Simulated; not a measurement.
# CH5BO2: the cost of one run

Program: an electronic-structure code, Gaussian basis. Level of theory: PBE0-D4/def2-SVP. These are calculated values, not measurements.

16 further runs of the same task are left out: 16 set aside as unsound or not needed.

## 1. The starting structure

The first end: 9 atoms, charge 0, spin multiplicity 1.

Atoms are counted from 1 here; the program's logs count them from 0.

Bond lengths: B1–O2 1.364 Å, B1–O3 1.349 Å, B1–H6 1.199 Å, O2–H7 0.958 Å, O3–C4 1.416 Å, C4–H5 1.093 Å, C4–H8 1.090 Å, C4–H9 1.093 Å. Angles: O2–B1–O3 119.9°, O2–B1–H6 122.2°, O3–B1–H6 117.9°, B1–O2–H7 112.7°, B1–O3–C4 120.6°, O3–C4–H5 111.1°, O3–C4–H8 107.5°, O3–C4–H9 111.1°, H5–C4–H8 109.3°, H5–C4–H9 108.5°, H8–C4–H9 109.3°.

Geometry (Å):

```
atom     x (Å)     y (Å)     z (Å)
  B1  -1.07456   0.25398   0.23157
  O2  -0.50386   1.46545  -0.02835
  O3  -0.32891  -0.86804   0.16710
  C4   1.04532  -0.80107  -0.16893
  H5   1.18757  -0.36742  -1.16183
  H6  -2.23280   0.14308   0.52026
  H7  -1.12587   2.19051   0.04675
  H8   1.43421  -1.81899  -0.16135
  H9   1.59881  -0.19760   0.55468
```

The second end:

```
atom     x (Å)     y (Å)     z (Å)
  B1  -0.67602  -0.24486   0.19121
  O2  -0.54443   1.42799  -0.16654
  O3   0.24354  -0.46659   1.21961
  C4   0.64454  -0.96411  -0.09681
  H5   0.18872   1.67188   0.41926
  H6  -1.84708  -0.46596   0.15080
  H7  -0.24899   1.55853  -1.07525
  H8   0.70833  -2.04889  -0.14701
  H9   1.53130  -0.46809  -0.49538
```

## 2. The band at PBE0-D4/def2-SVP

File neb/in.yaml:

```yaml
crystal:
  periodic: [false, false, false]
  atoms:
    - {symbol: B, position_ang: [-1.074561, 0.253983, 0.231567]}
    - {symbol: O, position_ang: [-0.503860, 1.465453, -0.028353]}
    - {symbol: O, position_ang: [-0.328912, -0.868045, 0.167102]}
    - {symbol: C, position_ang: [1.045321, -0.801074, -0.168931]}
    - {symbol: H, position_ang: [1.187568, -0.367419, -1.161829]}
    - {symbol: H, position_ang: [-2.232804, 0.143081, 0.520261]}
    - {symbol: H, position_ang: [-1.125875, 2.190512, 0.046749]}
    - {symbol: H, position_ang: [1.434209, -1.818991, -0.161347]}
    - {symbol: H, position_ang: [1.598812, -0.197599, 0.554684]}
basis:
  gaussian: {orbitals: def2-SVP}
hamiltonian: {xc: pbe0, dispersion: d4}
neb:
  images: 5
  climbing: true
  max_iterations: 40
  initial_path: idpp
  final_atoms:
    - {symbol: B, position_ang: [-0.676021, -0.244860, 0.191214]}
    - {symbol: O, position_ang: [-0.544429, 1.427993, -0.166539]}
    - {symbol: O, position_ang: [0.243538, -0.466595, 1.219615]}
    - {symbol: C, position_ang: [0.644538, -0.964114, -0.096805]}
    - {symbol: H, position_ang: [0.188716, 1.671884, 0.419264]}
    - {symbol: H, position_ang: [-1.847077, -0.465959, 0.150799]}
    - {symbol: H, position_ang: [-0.248993, 1.558533, -1.075253]}
    - {symbol: H, position_ang: [0.708328, -2.048894, -0.147012]}
    - {symbol: H, position_ang: [1.531298, -0.468087, -0.495384]}
```

Started as:

```console
$ dft run in.yaml --threads 2 --pin off --events-out ev --progress --plain --max-ram 4352MiB
```

**Question.** How long does this run take on 2 threads of Intel Xeon Platinum 8259CL at 2.50GHz, shared host?

About 3.1 min.
